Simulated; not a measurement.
# Si2Ni: relaxing cell and atoms, part 2 of 4

Aim: for Si2Ni, 4 runs in a chain (relaxing cell and atoms).

DFT LDA, scalar-relativistic, plane waves, PAW. The steps go on from the part before.

**3. Relaxing cell and atoms**

It takes the final geometry of step 2: the cell is strained.

Input file input.yaml:

```yaml
crystal:
  lattice:
    - [5.3760899593, 0.0, 0.0]
    - [0.0, 5.3760899593, 0.0]
    - [0.0, 0.0, 5.3279458701]
  atoms:
    - { symbol: Ni, position: [0.0, 0.0, 0.0] }
    - { symbol: Ni, position: [0.0, 0.5, 0.5] }
    - { symbol: Ni, position: [0.5, 0.0, 0.5] }
    - { symbol: Ni, position: [0.5, 0.5, 0.0] }
    - { symbol: Si, position: [0.25, 0.25, 0.25] }
    - { symbol: Si, position: [0.75, 0.75, 0.75] }
    - { symbol: Si, position: [0.25, 0.75, 0.75] }
    - { symbol: Si, position: [0.75, 0.25, 0.25] }
    - { symbol: Si, position: [0.75, 0.25, 0.75] }
    - { symbol: Si, position: [0.25, 0.75, 0.25] }
    - { symbol: Si, position: [0.75, 0.75, 0.25] }
    - { symbol: Si, position: [0.25, 0.25, 0.75] }
scf:
  occupations: { method: methfessel_paxton, width: 0.1 }
output:
  forces: true
  stress: true
  eigenvalues: true
kpoints:
  mp_grid: { grid: [10, 10, 10] }
hamiltonian:
  xc: lda
relax:
  f_tol: 0.005
  adjacent_minimum: "off"
  cell: { stress_tol: 0.03, fix: [a, b, angles] }
```

Started as:

```
$ dft run input.yaml --threads 4 --pin off --max-ram 10240MiB --backend cpu --events-out ev --progress --plain --runs-dir out
```

Standard output:

```text
Warning: RAYON_NUM_THREADS=4 ignored (pool sized by the plan → 4); use --threads N
Engine: dft, x86_64-unknown-linux-gnu
Pseudopotentials: kind: paw
Pseudopotential: Ni, paw, valence charge 18, recommended cutoff 420 eV (normal), Ni.paw
Pseudopotential: Si, paw, valence charge 4, recommended cutoff 420 eV (normal), Si.paw
Functional definition: SPW92
  exchange = slater_x
  correlation = pw_c
Crystal: 12 atoms, lattice volume = 153.990 Å³
Basis set: ecut = 420 eV, 2961 PW (Γ)
Bands: 64, of which v1, the nominal top of the filled ones, is band 52 counted from 1 (51 counted from 0)
Symmetry: 64 space group operations
Space group: I4/mmm (ITA 139), of the structure as read, at distance tolerance 5.4e-5 Å
k-points: 126 of 1000
Non-local potential: Ni, projectors of the file, l = 0: 3, l = 1: 2, l = 2: 3, l = 3: 1
Non-local potential: Si, projectors of the file, l = 0: 2, l = 1: 2, l = 2: 2
PAW form: soft (Blöchl's): semilocal exchange-correlation on the pseudo side does not see the compensation charge
PAW frozen core: Ni, regenerated for the run's functional, and the local potential with it (the file was generated under x = pbe(κ = 0.804, μ = 0.2195149727645171), c = pbe(β = 0.06672455060314922))
PAW frozen core: Si, regenerated for the run's functional, and the local potential with it (the file was generated under x = pbe(κ = 0.804, μ = 0.2195149727645171), c = pbe(β = 0.06672455060314922))
PAW one-centre angular grid: Ni, 590 points (default); XC on 64 Gauss nodes
PAW one-centre angular grid: Si, 110 points (default); XC on 64 Gauss nodes
Initial density: superposition of atomic densities (neutral atoms: chi_scale 0, normalization atom), corrected by the library's trained network
Initial wavefunctions: pseudopotential atomic-orbital guess
Functional: x = slater, c = lda
SCF iter   1: F=—  HF=-27968.354108 eV  |F-HF|=—  |Δ(HF+E_count)|=         —  Δρ=1.71e-2  dr2=2.30e-1  ethr=1.77e-3  ⟨swp⟩=8.0  Hψ=34279  notcnv=0  defer=9
preconditioner: auto → Kerker (q_TF=auto, 2.556 Å⁻¹)  [metal: Δε(μ)=0.003 eV  Ē_g=7.558 eV  σ=0.100 eV  W_gap=0.02  n_scr=32 (ndim 8)  ℏωp=25.4 eV  f_vac=0.000  D(μ)=3.41/eV (n_scr^D=18)]
SCF iter   2: F=—  HF=-27968.318883 eV  |F-HF|=—  |Δ(HF+E_count)|=   3.52e-2  S|Δr|=    0.00e0  Δρ=4.44e-3  dr2=1.83e-2  ethr=2.21e-4  ⟨swp⟩=2.0  Hψ=12048  notcnv=0  defer=582
SCF iter   3: F=—  HF=-27968.315058 eV  |F-HF|=—  |Δ(HF+E_count)|=   3.83e-3  S|Δr|=    0.00e0  Δρ=1.44e-3  dr2=3.31e-3  ethr=1.76e-5  ⟨swp⟩=1.2  Hψ=8467  notcnv=0  defer=582
SCF iter   4: F=—  HF=-27968.313699 eV  |F-HF|=—  |Δ(HF+E_count)|=   1.36e-3  S|Δr|=    0.00e0  Δρ=3.98e-4  dr2=4.03e-4  ethr=3.18e-6  ⟨swp⟩=2.4  Hψ=12171  notcnv=0  defer=582
SCF iter   5: F=—  HF=-27968.313577 eV  |F-HF|=—  |Δ(HF+E_count)|=   1.23e-4  S|Δr|=    0.00e0  Δρ=8.32e-5  dr2=1.22e-5  ethr=3.87e-7  ⟨swp⟩=2.2  Hψ=11406  notcnv=0  defer=582
SCF iter   6: F=—  HF=-27968.313569 eV  |F-HF|=—  |Δ(HF+E_count)|=   8.26e-6  S|Δr|=    0.00e0  Δρ=7.29e-5  dr2=5.67e-6  ethr=1.17e-8  ⟨swp⟩=2.1  Hψ=13792  notcnv=0  defer=582
SCF iter   7: F=—  HF=-27968.313568 eV  |F-HF|=—  |Δ(HF+E_count)|=   3.40e-7  S|Δr|=    0.00e0  Δρ=1.29e-5  dr2=2.21e-7  ethr=5.45e-9  ⟨swp⟩=2.0  Hψ=9389  notcnv=0  defer=582
SCF iter   8: F=-27968.313568 eV  HF=-27968.313568 eV  |F-HF|=2.99e-8  |Δ(HF+E_count)|=   1.68e-8  S|Δr|=    0.00e0  Δρ=6.67e-6  dr2=4.83e-8  ethr=9.62e-11  ⟨swp⟩=10.5  Hψ=35020  notcnv=0
SCF 1 converged in 8 iterations: F = -27968.313568 eV  dr2 = 4.83e-8
relax step   1: F+E_penalty+E_count = -27968.31356813 eV  Δ(F+E_penalty+E_count) = +0.000e0 eV  max|allowed force component| = 1.417e-17 eV/Å  Δτ_max = 0.0000 Å  P = -1.001 GPa  Ω = 153.990 Å³  fix = [a, b, alpha, beta, gamma]  reactions: a -1.127, b -1.127 GPa  (8 SCF iters, dr2 threshold 1.00e-7 eV, accepted)
Crystal: 12 atoms, lattice volume = 153.746 Å³
Initial density: handed on by an earlier stage of this run
Initial wavefunctions: those handed on with the density
iter 1 solved again at ethr=8.10e-8 eV; its pass at ethr=3.10e-3 eV (dr2=8.42e-5 eV) is discarded
SCF iter   1: F=—  HF=-27968.314627 eV  |F-HF|=—  |Δ(HF+E_count)|=         —  Δρ=2.68e-4  dr2=6.76e-5  ethr=8.10e-8  ⟨swp⟩=2.4  Hψ=34356  notcnv=0
preconditioner: auto → Kerker (q_TF=auto, 2.556 Å⁻¹)  [metal: Δε(μ)=0.007 eV  Ē_g=7.586 eV  σ=0.100 eV  W_gap=0.06  n_scr=32 (ndim 8)  ℏωp=25.4 eV  f_vac=0.001  D(μ)=4.12/eV (n_scr^D=26)]
SCF iter   2: F=—  HF=-27968.314614 eV  |F-HF|=—  |Δ(HF+E_count)|=   1.31e-5  S|Δr|=    0.00e0  Δρ=1.03e-4  dr2=1.53e-5  ethr=6.50e-8  ⟨swp⟩=1.3  Hψ=8279  notcnv=0
SCF iter   3: F=—  HF=-27968.314609 eV  |F-HF|=—  |Δ(HF+E_count)|=   4.24e-6  S|Δr|=    0.00e0  Δρ=4.91e-5  dr2=3.80e-6  ethr=1.47e-8  ⟨swp⟩=1.1  Hψ=8279  notcnv=0
SCF iter   4: F=-27968.314607 eV  HF=-27968.314608 eV  |F-HF|=1.02e-6  |Δ(HF+E_count)|=   8.93e-7  S|Δr|=    0.00e0  Δρ=2.91e-5  dr2=1.18e-6  ethr=1.15e-9  ⟨swp⟩=5.6  Hψ=33231  notcnv=0
SCF 2 converged in 4 iterations: F = -27968.314607 eV  dr2 = 1.18e-6
relax step   2: F+E_penalty+E_count = -27968.31460744 eV  Δ(F+E_penalty+E_count) = -1.039e-3 eV  max|allowed force component| = 5.696e-17 eV/Å  Δτ_max = 0.0000 Å  P = -0.735 GPa  Ω = 153.746 Å³  energy of the carried Pulay correction = +1.322e-4 eV  fix = [a, b, alpha, beta, gamma]  reactions: a -0.884, b -0.884 GPa  (4 SCF iters, dr2 threshold 1.20e-6 eV, accepted)
Crystal: 12 atoms, lattice volume = 153.403 Å³
iter 1 solved again at ethr=1.54e-7 eV; its pass at ethr=3.10e-3 eV (dr2=1.60e-4 eV) is discarded
SCF iter   1: F=—  HF=-27968.315294 eV  |F-HF|=—  |Δ(HF+E_count)|=         —  Δρ=3.53e-4  dr2=1.22e-4  ethr=1.54e-7  ⟨swp⟩=2.4  Hψ=34540  notcnv=0
preconditioner: auto → Kerker (q_TF=auto, 2.557 Å⁻¹)  [metal: Δε(μ)=0.002 eV  Ē_g=7.601 eV  σ=0.100 eV  W_gap=0.02  n_scr=32 (ndim 8)  ℏωp=25.4 eV  f_vac=0.001  D(μ)=3.93/eV (n_scr^D=26)]
SCF iter   2: F=—  HF=-27968.315270 eV  |F-HF|=—  |Δ(HF+E_count)|=   2.42e-5  S|Δr|=    0.00e0  Δρ=1.48e-4  dr2=3.28e-5  ethr=1.18e-7  ⟨swp⟩=1.0  Hψ=8096  notcnv=0
SCF iter   3: F=—  HF=-27968.315261 eV  |F-HF|=—  |Δ(HF+E_count)|=   8.99e-6  S|Δr|=    0.00e0  Δρ=6.94e-5  dr2=7.47e-6  ethr=3.15e-8  ⟨swp⟩=1.1  Hψ=8393  notcnv=0
SCF iter   4: F=—  HF=-27968.315259 eV  |F-HF|=—  |Δ(HF+E_count)|=   1.75e-6  S|Δr|=    0.00e0  Δρ=4.16e-5  dr2=2.36e-6  ethr=7.18e-9  ⟨swp⟩=2.5  Hψ=13706  notcnv=0
SCF iter   5: F=-27968.315259 eV  HF=-27968.315259 eV  |F-HF|=2.38e-8  |Δ(HF+E_count)|=   2.57e-7  S|Δr|=    0.00e0  Δρ=5.75e-6  dr2=6.37e-8  ethr=4.60e-10  ⟨swp⟩=3.2  Hψ=30816  notcnv=0
the search or the solves at the SCF's close seem to have found levels that the self-consistency loop had missed (the run counts 1). By its estimate they hold under 1e-12 electrons; where the run keeps them, the occupations were computed again with them
SCF 3 converged in 5 iterations: F = -27968.315259 eV  dr2 = 6.37e-8
relax step   3: F+E_penalty+E_count = -27968.31525886 eV  Δ(F+E_penalty+E_count) = -6.514e-4 eV  max|allowed force component| = 3.441e-17 eV/Å  Δτ_max = 0.0000 Å  P = -0.361 GPa  Ω = 153.403 Å³  energy of the carried Pulay correction = +3.177e-4 eV  fix = [a, b, alpha, beta, gamma]  reactions: a -0.544, b -0.544 GPa  (5 SCF iters, dr2 threshold 4.78e-7 eV, accepted)
Initial wavefunctions: pseudopotential atomic-orbital guess (no wavefunctions were taken with the density)
iter 1 solved again at ethr=3.63e-6 eV; its pass at ethr=3.10e-3 eV (dr2=3.77e-3 eV) is discarded
SCF iter   1: F=—  HF=-27968.314953 eV  |F-HF|=—  |Δ(HF+E_count)|=         —  Δρ=1.11e-5  dr2=8.14e-8  ethr=3.63e-6  ⟨swp⟩=2.7  Hψ=50569  notcnv=0
eigensolver tolerance schedule: the retry pair's looser diagonalisation over-reported the residual by 46341.22 of it (diagonalisation noise at an unbounded share of the residual, at the tolerance the schedule requests for it); recorded, not acted on — ethr = c·dr2/N_el stays at c = 1.0e-1
preconditioner: auto → Kerker (q_TF=auto, 2.557 Å⁻¹)  [metal: Δε(μ)=0.002 eV  Ē_g=7.601 eV  σ=0.100 eV  W_gap=0.02  n_scr=32 (ndim 8)  ℏωp=25.4 eV  f_vac=0.001  D(μ)=3.95/eV (n_scr^D=26)]
SCF iter   2: F=—  HF=-27968.314951 eV  |F-HF|=—  |Δ(HF+E_count)|=   2.46e-6  S|Δr|=    0.00e0  Δρ=7.29e-6  dr2=5.55e-8  ethr=7.83e-11  ⟨swp⟩=3.6  Hψ=21476  notcnv=0
SCF iter   3: F=—  HF=-27968.314951 eV  |F-HF|=—  |Δ(HF+E_count)|=  2.04e-10  S|Δr|=    0.00e0  Δρ=3.63e-6  dr2=1.45e-8  ethr=5.34e-11  ⟨swp⟩=2.5  Hψ=11488  notcnv=0
SCF iter   4: F=—  HF=-27968.314951 eV  |F-HF|=—  |Δ(HF+E_count)|=   2.02e-9  S|Δr|=    0.00e0  Δρ=1.11e-6  dr2=2.64e-9  ethr=1.39e-11  ⟨swp⟩=2.1  Hψ=11386  notcnv=0
SCF iter   5: F=—  HF=-27968.314951 eV  |F-HF|=—  |Δ(HF+E_count)|=  1.78e-10  S|Δr|=    0.00e0  Δρ=4.06e-7  dr2=3.56e-10  ethr=2.54e-12  ⟨swp⟩=1.0  Hψ=8065  notcnv=0
SCF iter   6: F=-27968.314951 eV  HF=-27968.314951 eV  |F-HF|=2.18e-11  |Δ(HF+E_count)|=  2.18e-11  S|Δr|=    0.00e0  Δρ=1.67e-7  dr2=4.11e-11  ethr=1.00e-12  ⟨swp⟩=4.6  Hψ=31477  notcnv=0
SCF 4 converged in 6 iterations: F = -27968.314951 eV  dr2 = 4.11e-11
relax step   4: F+E_penalty+E_count = -27968.31495072 eV  Δ(F+E_penalty+E_count) = +3.081e-4 eV  max|allowed force component| = 3.441e-17 eV/Å  Δτ_max = 0.0000 Å  P = -0.363 GPa  Ω = 153.403 Å³  fix = [a, b, alpha, beta, gamma]  reactions: a -0.545, b -0.545 GPa  stress off target by 2.05e-4 GPa on what of the cell is left free  SCF on the basis re-selected at this cell (its energy is not comparable with the rows above)  (6 SCF iters)
basis re-selected at this cell: Δ(F+E_penalty+E_count) = +3.081e-4 eV, ΔP = -0.002 GPa vs the last step (what re-selecting the basis moved, of the pressure what is left beyond the Pulay correction that the steps carried, after the strain that the cell walked since its last selection, with what the two solves' SCF thresholds leave and, on support functions, any second-order correction that the steps lacked; it is no measure of the basis error at this ecutwfc). This SCF's stress stands 2.05e-4 GPa from its target on what of the cell is left free (relax.cell.stress_tol is 3.00e-2 GPa) and its largest allowed force component is 3.44e-17 eV/Å (relax.f_tol is 5.00e-3 eV/Å): within both
SCF converged after 6 iterations
Stability not checked: this state was not tested for a lower state beside it, because cold or Methfessel-Paxton smearing, or corrected tetrahedra, fill the levels in a way that the test cannot read (fill_not_monotonic; see scf.lower_state_search)
Free energy (F): -27968.314951 eV
Harris-Foulkes:  -27968.314951 eV  (|F-HF|=2.18e-11)
Internal energy: -27968.313400 eV  (E = F + TS)
E sigma→0 (E₀):  -27968.314563 eV
Entropy (-TS):   -0.001551 eV (-0.129 meV/atom)
Fermi energy:    13.550280 eV
--- Per-component energies (eV) ---
  E_band       = -1351.015162
  E_kinetic    = 1495.402481
  E_local      = -19496.587195  (includes V_loc(G=0)·N_el)
  E_nonlocal   = 2740.089341
  E_hartree    = 8426.188454
  E_xc         = -798.269965
  E_vxc        = -843.570406  (∫ρ·V_xc dr)
  E_paw        = -10126.222633  (= ΣΔE_a)
  E_vpaw       = -2098.727341  (= ΣTr[D̂ρ^β])
  E_aug_tail   = 0.002019  (compensation charges beyond the density's cutoff)
  E_ewald      = -10211.327030
  E_core_change = 2.411128  (= ΣΔE_core)
  E_smearing   = -0.001551  (= −TS)
  E_closure    = 0.000000  (closes the sum)
  Σ components = -27968.314951   (vs F -27968.314951, Δ=0.00e0)
--- Forces (eV/Å), atoms counted from 1 ---
  atom   1  Ni     0.00000000     0.00000000     0.00000000
  atom   2  Ni    -0.00000000    -0.00000000    -0.00000000
  atom   3  Ni    -0.00000000     0.00000000    -0.00000000
  atom   4  Ni    -0.00000000    -0.00000000     0.00000000
  atom   5  Si    -0.00000000    -0.00000000     0.00000000
  atom   6  Si     0.00000000     0.00000000    -0.00000000
  atom   7  Si    -0.00000000    -0.00000000     0.00000000
  atom   8  Si     0.00000000     0.00000000    -0.00000000
  atom   9  Si    -0.00000000    -0.00000000     0.00000000
  atom  10  Si     0.00000000     0.00000000    -0.00000000
  atom  11  Si    -0.00000000    -0.00000000     0.00000000
  atom  12  Si     0.00000000     0.00000000     0.00000000
  max |Σ_I F_I| component: 1.56e-17 eV/Å
--- Stress (GPa, compression-positive) ---
       -0.544932      -0.000000       0.000000
       -0.000000      -0.544932      -0.000000
        0.000000      -0.000000       0.000205
  P = ⅓ Tr σ = -0.3632 GPa (-3.632 kbar)
--- Band table (eV; the first three rows and the last of 126) ---
  k-point 0: bands = ["-90.4191", "-90.4191", "-90.4191", "-90.4191", "-51.2569", "-51.2562", "-51.2562", "-51.2558", "-51.2508", "-51.2508", "-51.2501", "-51.2501", "-51.2500", "-51.2500", "-51.2497", "-51.2497", "-0.5758", "3.4785", "3.4785", "3.6673", "5.2559", "5.2559", "5.2691", "5.9575", "6.0994", "6.0994", "8.0764", "8.1169", "8.1169", "8.8438", "8.8438", "8.8521", "8.8521", "8.9917", "8.9917", "9.6995", "9.6995", "9.7301", "9.7301", "9.7442", "9.7442", "9.8229", "9.8579", "9.9021", "9.9021", "9.9419", "10.2638", "10.2682", "10.2682", "13.0759", "13.1624", "13.1624", "13.3657", "14.8088", "14.8854", "14.8854", "15.1880", "15.3522", "15.3522", "15.7077", "15.7077", "15.8461", "18.1394", "18.1394"]
  k-point 1: bands = ["-90.4191", "-90.4191", "-90.4191", "-90.4191", "-51.2569", "-51.2562", "-51.2562", "-51.2558", "-51.2508", "-51.2508", "-51.2501", "-51.2501", "-51.2501", "-51.2501", "-51.2497", "-51.2497", "-0.5242", "3.2670", "3.5187", "3.5187", "5.3043", "5.3043", "5.7273", "5.9710", "5.9710", "5.9954", "8.0000", "8.1213", "8.1213", "8.6804", "8.6804", "8.7727", "8.7727", "8.9436", "8.9436", "9.6997", "9.6997", "9.7431", "9.7431", "9.8281", "9.8333", "9.8555", "9.8555", "9.9956", "10.0595", "10.0595", "10.2526", "10.3453", "10.3453", "13.0764", "13.2731", "13.2731", "13.3276", "14.5909", "14.5909", "14.8271", "15.0525", "15.0525", "15.3841", "15.6478", "16.5351", "16.5351", "17.9263", "18.2066"]
  k-point 2: bands = ["-90.4191", "-90.4191", "-90.4191", "-90.4191", "-51.2568", "-51.2562", "-51.2562", "-51.2559", "-51.2507", "-51.2507", "-51.2501", "-51.2501", "-51.2501", "-51.2501", "-51.2497", "-51.2497", "-0.3700", "2.5668", "3.6385", "3.6385", "5.4486", "5.4486", "5.6496", "5.6496", "6.1078", "6.5876", "7.7904", "8.1127", "8.1127", "8.1355", "8.1355", "8.6290", "8.6290", "9.1506", "9.1506", "9.7002", "9.7002", "9.7357", "9.7380", "9.7380", "9.8636", "10.1456", "10.1456", "10.1614", "10.1614", "10.1666", "10.2202", "10.6035", "10.6035", "13.0783", "13.2518", "13.6089", "13.6089", "13.7483", "13.7483", "14.8847", "15.0389", "15.5454", "15.5454", "15.9134", "16.9580", "17.5451", "17.5451", "18.4378"]
  k-point 125: bands = ["-90.4191", "-90.4191", "-90.4191", "-90.4191", "-51.2563", "-51.2563", "-51.2563", "-51.2563", "-51.2504", "-51.2504", "-51.2504", "-51.2504", "-51.2499", "-51.2499", "-51.2499", "-51.2499", "2.7161", "2.7161", "2.7161", "2.7161", "3.3377", "3.3377", "3.3377", "3.3377", "8.5149", "8.5149", "8.5149", "8.5149", "8.5423", "8.5423", "8.5423", "8.5423", "9.6187", "9.6187", "9.6187", "9.6187", "10.0216", "10.0216", "10.0216", "10.0216", "10.0311", "10.0311", "10.0311", "10.0311", "11.9794", "11.9794", "11.9794", "11.9794", "12.0742", "12.0742", "12.0742", "12.0742", "15.3040", "15.3040", "15.3040", "15.3040", "15.3638", "15.3638", "15.3638", "15.3638", "15.3882", "15.3882", "15.3882", "15.3882"]
--- Relaxed structure (3 steps of the walk, 3 accepted, 1 SCFs on fresh bases) ---
  F+E_penalty+E_count = -27968.31495072 eV   max|allowed force component| = 3.441e-17 eV/Å   (the final SCF, on the basis selected at the relaxed cell)
  cell:  # Å, volume = 153.4032 Å³
    - [5.3760899593, -5.287498203789826e-129, 1.3218745509474565e-129]
    - [-5.287498203789826e-129, 5.3760899593, -5.409858613759493e-128]
    - [1.310036868398649e-129, -5.361412118698584e-128, 5.307638567766575]
  atoms:
    - { symbol: Ni, position: [-5.201009005288332e-36, -1.2299919839300154e-35, 1.3991496015939739e-37] }
    - { symbol: Ni, position: [-9.119257942007794e-36, 0.5, 0.5] }
    - { symbol: Ni, position: [0.5, -9.081358212709169e-36, 0.5] }
    - { symbol: Ni, position: [0.5, 0.5, 1.3991496015939739e-37] }
    - { symbol: Si, position: [0.25, 0.25, 0.25] }
    - { symbol: Si, position: [0.7500000000000001, 0.7500000000000001, 0.7500000000000001] }
    - { symbol: Si, position: [0.25, 0.7500000000000001, 0.7500000000000001] }
    - { symbol: Si, position: [0.7500000000000001, 0.25, 0.25] }
    - { symbol: Si, position: [0.7500000000000001, 0.25, 0.7500000000000001] }
    - { symbol: Si, position: [0.25, 0.7500000000000001, 0.25] }
    - { symbol: Si, position: [0.7500000000000001, 0.7500000000000001, 0.25] }
    - { symbol: Si, position: [0.25, 0.25, 0.7500000000000001] }
```

It took 2 min on 4 threads of Intel Xeon Platinum 8259CL at 2.50GHz (Skylake/Cascade Lake), shared host; peak memory 1.2 GiB.

Step by step:

| step | E - E(step 1) (eV/cell) | largest force component (eV/Å) | pressure (GPa) | volume (Å³) |
| --- | --- | --- | --- | --- |
| 1 | 0.0000 | 0.0000 | -1.00 | 153.99 |
| 2 | -0.0010 | 0.0000 | -0.74 | 153.75 |
| 3 | -0.0017 | 0.0000 | -0.36 | 153.40 |
| 4 | -0.0014 | 0.0000 | -0.36 | 153.40 |

Step 1 is the start. Step 4 repeats the geometry before it on a plane-wave basis chosen anew for that cell, so its energy need not be comparable with the rows above.

|  | before | after | change |
| --- | --- | --- | --- |
| a (Å) | 5.376 | 5.376 | 0.0 % |
| b (Å) | 5.376 | 5.376 | 0.0 % |
| c (Å) | 5.328 | 5.308 | -0.4 % |
| volume (Å³/atom) | 12.83 | 12.78 | -0.4 % |
| shortest distance (Å) | 2.321 | 2.318 | -0.1 % |
| space group (0.01 Å) | I4/mmm | I4/mmm | same |

Forces and stress were held to the start's 64 operations: a distortion of lower symmetry was not tested.

[end of part 2 of 4]
